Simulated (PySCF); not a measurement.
# C6H8O2S: runs on many settings, part 2 of 2

PySCF 2.14.0. Atoms count from 0. Earlier steps stand in the parts before.

## 6. Excited states and response: PBE0/3-21G

What the job is given:

```
{"job": {"kind": "uv", "xc": "PBE0", "basis": "3-21G", "nstates": 12, "ntriplets": 5, "tda": false, "scf": {"aux": "def2-qzvpp-jkfit"}}, "charge": 0, "multiplicity": 1}
C     -3.535979    -0.835330    -0.088788
C     -2.442250    -0.196935    -0.456649
O     -1.358281    -0.106416     0.391741
C     -0.284782     0.578599    -0.006782
O     -0.186151     1.164351    -1.051559
C      0.821158     0.483561     1.034816
C      1.904648    -0.376079     0.448506
C      2.764862     0.270896    -0.571062
S      2.058375    -1.930669     0.885310
H     -4.373884    -0.911700    -0.755082
H     -3.616052    -1.297500     0.879163
H     -2.304892     0.286369    -1.415573
H      1.197978     1.490575     1.222149
H      0.417599     0.040156     1.943783
H      3.395590     1.026063    -0.099591
H      3.397825    -0.458488    -1.068578
H      2.137240     0.784579    -1.301715
```

Level: TDDFT PBE0/3-21G, vertical, gas phase, core orbitals frozen in the response.

Log:

```text
final grid: 144392 points
cycle   1  E = -777.2004318867  dE =  1.189e+00  |g| = 9.249e-01  |ddm| = 4.349e+00
cycle   2  E = -776.6602460627  dE =  5.402e-01  |g| = 1.864e+00  |ddm| = 2.687e+00
cycle   3  E = -777.3780695135  dE = -7.178e-01  |g| = 2.812e-01  |ddm| = 1.996e+00
cycle   4  E = -777.3928436585  dE = -1.477e-02  |g| = 8.586e-02  |ddm| = 3.019e-01
cycle   5  E = -777.3938870335  dE = -1.043e-03  |g| = 3.061e-02  |ddm| = 7.448e-02
cycle   6  E = -777.3941007001  dE = -2.137e-04  |g| = 1.182e-02  |ddm| = 5.108e-02
cycle   7  E = -777.3941361235  dE = -3.542e-05  |g| = 2.478e-03  |ddm| = 1.554e-02
cycle   8  E = -777.3941375206  dE = -1.397e-06  |g| = 5.665e-04  |ddm| = 2.502e-03
cycle   9  E = -777.3941375952  dE = -7.466e-08  |g| = 1.251e-04  |ddm| = 9.330e-04
cycle  10  E = -777.3941375984  dE = -3.170e-09  |g| = 8.046e-05  |ddm| = 2.478e-04
cycle  11  E = -777.3941376001  dE = -1.674e-09  |g| = 1.079e-05  |ddm| = 7.750e-05
cycle  12  E = -777.3941376001  dE = -3.092e-11  |g| = 2.674e-06  |ddm| = 1.898e-05
converged SCF energy = -777.3941376001

Static polarisability (au): isotropic 77.850, principal 49.508 84.319 99.723

Singlet excitations
state   eV       nm        f      main configurations
  1   2.6210    473.0   0.00038   H->L 0.99
  2   4.6553    266.3   0.01733   H-1->L 0.99
  3   5.0023    247.9   0.06170   H-2->L 0.70, H-3->L 0.17
  4   5.2253    237.3   0.03094   H->L+1 0.91
  5   6.0340    205.5   0.02795   H-2->L+1 0.69, H-3->L+1 0.15
  6   6.2781    197.5   0.16934   H-3->L 0.67, H-2->L 0.16
  7   6.5745    188.6   0.03285   H-4->L 0.71, H-1->L+1 0.14
  8   6.7015    185.0   0.28603   H-1->L+1 0.63, H->L+2 0.14
  9   6.8401    181.3   0.06500   H->L+2 0.83, H-1->L+1 0.10
 10   7.0530    175.8   0.02620   H-5->L 0.66, H-7->L 0.27
 11   7.3073    169.7   0.02949   H-7->L 0.42, H-5->L 0.23, H-6->L 0.18
 12   7.3434    168.8   0.01408   H-3->L+1 0.63, H-2->L+1 0.17, H-7->L 0.09

Triplet excitations (Tamm-Dancoff, eV): 2.1306 3.2914 4.2201 4.7175 4.7980
```

Wall time 55 s (1 thread, shared host).

The orbitals next to the gap, with their largest atomic shares:

| orbital | eV | atoms |
| --- | --- | --- |
| HOMO−3 | -8.83 | O4 37 %, S8 26 %, C6 17 % |
| HOMO−2 | -7.93 | O4 34 %, S8 34 %, C6 10 % |
| HOMO−1 | -7.47 | C0 45 %, C1 25 %, O2 20 % |
| HOMO | -6.38 | S8 88 %, C5 4 %, C7 4 % |
| LUMO | -2.03 | C6 46 %, S8 36 %, C3 5 % |
| LUMO+1 | -0.23 | C3 31 %, C0 23 %, O4 18 % |
| LUMO+2 | 1.24 | C1 32 %, C0 24 %, C3 17 % |

With each of the 12 states as a Gaussian band of 0.4 eV half-width at 1/e, the curve within the window shown has maxima at 246 nm (ε 3,800), 186 nm (ε 18,000) L/(mol cm). Beyond the last state computed it falls off for lack of states. The curve at chosen wavelengths:

nm, ε (L/mol/cm) and a bar:
```
      162       1127 ##
      180      14975 ##############################
      198      12039 ########################
      216       2114 ####
      234       2794 ######
      252       3533 #######
      270       1638 ###
      288        444 #
      306         79 
      324         10 
      342          1 
      360          0 
      378          1 
      397          3 
      415          7 
      433         11 
      451         14 
      469         15 
      487         15 
      505         13 
      523         10 
      541          8 
      559          6 
      577          4 
      595          3 
      613          2
```

Further results of this job:

| property | computed |
| --- | --- |
| dipole moment (D) | 2.14 |
| polarisability (Å³) | 11.54 |
| HOMO–LUMO gap (eV) | 4.35 |
| −ε(HOMO) (eV) | 6.38 |

## 7. Summary of results

This closing draws on all 2 parts.

```
                                                                 quantity                                            value
                                13C shifts against TMS (HCTH407/pcSseg-1)        248.5, 160.4, 144.0, 98.7, 64.4, 42.7 ppm
1H shifts against TMS (HCTH407/pcSseg-1, means over atoms taken as alike)                 7.73, 5.12, 4.85, 4.34, 3.41 ppm
                                17O shifts against H2O (HCTH407/pcSseg-1)                                 400.3, 270.5 ppm
                                       shieldings of S (HCTH407/pcSseg-1)                                    S8 -512.6 ppm
                       largest coupling of the table (B97-2/ANO-RCC-VDZP)                         1J(C,H) C1–H11, 165.7 Hz
                                              lowest singlet (PBE0/3-21G)                      2.62 eV (473 nm), f = 0.000
                                 brightest single state of those computed                      state 8, 6.70 eV, f = 0.286
                                                           lowest triplet                                          2.13 eV
                                            property runs in this session  5, of which 1 failed and 1 gave unsound results
```

Single values in the summary come from the first run of each kind that ended normally (HCTH407/pcSseg-1; B97-2/ANO-RCC-VDZP; PBE0/3-21G), which need not be the best level. The most deshielded carbon is C6 (thiocarbonyl carbon), at 248.5 ppm: the small n→π* gap of C=S deshields it strongly. The most deshielded hydrogen is H11 (hydrogen on an alkene carbon bearing oxygen), at 7.73 ppm: attached to an sp2 carbon and in the plane of the double bond. Of the pairs tabulated at B97-2/ANO-RCC-VDZP, C1–H11 couples most strongly (165.7 Hz; Fermi contact 164.8 Hz). Couplings across rotatable bonds belong to this one conformer; where others are populated, the observed values are averages. The first singlet state (HOMO→LUMO 0.99) lies at 2.62 eV and is dark; of the 12 states computed, the strongest absorption comes from state 8 at 6.70 eV. The lowest triplet lies 0.49 eV below the lowest singlet (triplets in Tamm-Dancoff, singlets in full TDDFT). States above −ε(HOMO) lie where TDDFT describes them poorly and they hang on the basis; the brightest is among them. The basis of PBE0/3-21G has no diffuse functions, so Rydberg states are missing and the high states are unreliable. Couplings from bases without tight functions are rough.
